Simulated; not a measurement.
# Si31C31: the cost of one run

All numbers are computed with an electronic-structure code (PAW, plane waves).

**1. The starting cell**

62 atoms (31 Si, 31 C); a = 8.714 Å, b = 8.714 Å, c = 8.714 Å, α = 90.00°, β = 90.00°, γ = 90.00°. All atoms were shaken off their sites by about 0.02 Å along each axis; atoms next to an added one may be pushed further to make room. Defect site 1: (0.500, 0.500, 0.500). Defect site 2: (0.125, 0.625, 0.625).

The runs, in order: (2) PBEsol relaxation at the single k point (¼, ¼, ¼), on 1 × NVIDIA H100 80GB HBM3 with 4 threads of AMD EPYC 7R13; (3) HSE06 single point at the single k point (¼, ¼, ¼), on 1 × NVIDIA H100 80GB HBM3 with 4 threads of AMD EPYC 7R13.

**2. Relaxing the atoms with PBEsol**

Input file in.yaml:

```yaml
crystal:
  lattice:
    - [8.713706, 0.000000, 0.000000]
    - [0.000000, 8.713706, 0.000000]
    - [0.000000, 0.000000, 8.713706]
  atoms:
    - { symbol: Si, position: [0.997211, 0.001078, 0.997275] }
    - { symbol: Si, position: [0.000221, 0.997683, 0.498388] }
    - { symbol: Si, position: [0.997649, 0.500739, 0.004143] }
    - { symbol: Si, position: [0.004468, 0.497737, 0.500572] }
    - { symbol: Si, position: [0.501490, 0.001671, 0.999913] }
    - { symbol: Si, position: [0.498479, 0.005151, 0.500000] }
    - { symbol: Si, position: [0.502001, 0.500697, 0.001539] }
    - { symbol: Si, position: [0.251873, 0.250657, 0.003579] }
    - { symbol: Si, position: [0.254034, 0.251028, 0.500983] }
    - { symbol: Si, position: [0.247613, 0.748017, 0.002311] }
    - { symbol: Si, position: [0.251529, 0.749084, 0.500586] }
    - { symbol: Si, position: [0.749401, 0.248570, 0.995851] }
    - { symbol: Si, position: [0.750068, 0.253566, 0.501145] }
    - { symbol: Si, position: [0.753222, 0.748867, 0.005803] }
    - { symbol: Si, position: [0.749106, 0.748176, 0.501014] }
    - { symbol: Si, position: [0.249523, 0.004963, 0.250257] }
    - { symbol: Si, position: [0.252387, 0.998281, 0.749410] }
    - { symbol: Si, position: [0.250996, 0.496234, 0.245619] }
    - { symbol: Si, position: [0.252198, 0.500570, 0.749452] }
    - { symbol: Si, position: [0.749839, 0.000548, 0.250163] }
    - { symbol: Si, position: [0.749670, 0.001200, 0.754505] }
    - { symbol: Si, position: [0.749024, 0.497366, 0.246024] }
    - { symbol: Si, position: [0.750599, 0.497191, 0.751997] }
    - { symbol: Si, position: [0.003329, 0.251105, 0.250027] }
    - { symbol: Si, position: [0.998789, 0.248887, 0.749001] }
    - { symbol: Si, position: [0.000138, 0.752830, 0.251700] }
    - { symbol: Si, position: [0.996153, 0.749820, 0.754455] }
    - { symbol: Si, position: [0.497306, 0.252076, 0.249362] }
    - { symbol: Si, position: [0.498534, 0.248006, 0.750078] }
    - { symbol: Si, position: [0.498989, 0.750203, 0.248628] }
    - { symbol: Si, position: [0.500664, 0.751645, 0.749462] }
    - { symbol: C, position: [0.128608, 0.124809, 0.127105] }
    - { symbol: C, position: [0.123565, 0.126339, 0.624242] }
    - { symbol: C, position: [0.125481, 0.626343, 0.124544] }
    - { symbol: C, position: [0.626400, 0.123910, 0.120736] }
    - { symbol: C, position: [0.626715, 0.125201, 0.623094] }
    - { symbol: C, position: [0.624987, 0.627142, 0.123235] }
    - { symbol: C, position: [0.624713, 0.626658, 0.625361] }
    - { symbol: C, position: [0.374595, 0.377655, 0.125089] }
    - { symbol: C, position: [0.376323, 0.377183, 0.627376] }
    - { symbol: C, position: [0.374375, 0.875613, 0.125826] }
    - { symbol: C, position: [0.376280, 0.877469, 0.625092] }
    - { symbol: C, position: [0.876909, 0.372152, 0.128233] }
    - { symbol: C, position: [0.878983, 0.377625, 0.621893] }
    - { symbol: C, position: [0.877537, 0.874583, 0.124713] }
    - { symbol: C, position: [0.870775, 0.877149, 0.626095] }
    - { symbol: C, position: [0.377215, 0.120932, 0.374869] }
    - { symbol: C, position: [0.374749, 0.123159, 0.872998] }
    - { symbol: C, position: [0.374887, 0.625941, 0.375108] }
    - { symbol: C, position: [0.378885, 0.628186, 0.875102] }
    - { symbol: C, position: [0.872834, 0.124338, 0.377734] }
    - { symbol: C, position: [0.877083, 0.129908, 0.876319] }
    - { symbol: C, position: [0.877691, 0.628596, 0.372752] }
    - { symbol: C, position: [0.873986, 0.623793, 0.869470] }
    - { symbol: C, position: [0.126099, 0.371135, 0.370248] }
    - { symbol: C, position: [0.125847, 0.370678, 0.874081] }
    - { symbol: C, position: [0.123190, 0.876608, 0.374144] }
    - { symbol: C, position: [0.119793, 0.870785, 0.873944] }
    - { symbol: C, position: [0.625062, 0.372752, 0.373359] }
    - { symbol: C, position: [0.625587, 0.374520, 0.878327] }
    - { symbol: C, position: [0.624389, 0.876074, 0.375808] }
    - { symbol: C, position: [0.624475, 0.873740, 0.878249] }
  symmetry: { detect: false }
kpoints:
  mp_grid: { grid: [1, 1, 1], shift: [0.25, 0.25, 0.25] }
hamiltonian:
  xc: pbesol
scf:
  occupations: { method: fermi_dirac, width: 0.01 }
relax:
  f_tol: 0.03
  max_steps: 80
  escape_saddle: false
  adjacent_minimum: "off"
output:
  forces: true
  eigenvalues: true
  populations: true
```

The run is started by

```console
dft run in.yaml --threads 4 --pin off --max-ram 42750MiB --runs-dir r --events-out ev --progress --plain --backend cuda --devices 0, --max-vram 37GiB
```

What time and memory should one allow on 1 × NVIDIA H100 80GB HBM3 with 4 threads of AMD EPYC 7R13, shared host?

About 7.5 s, with a peak of 1.3 GiB on the host.
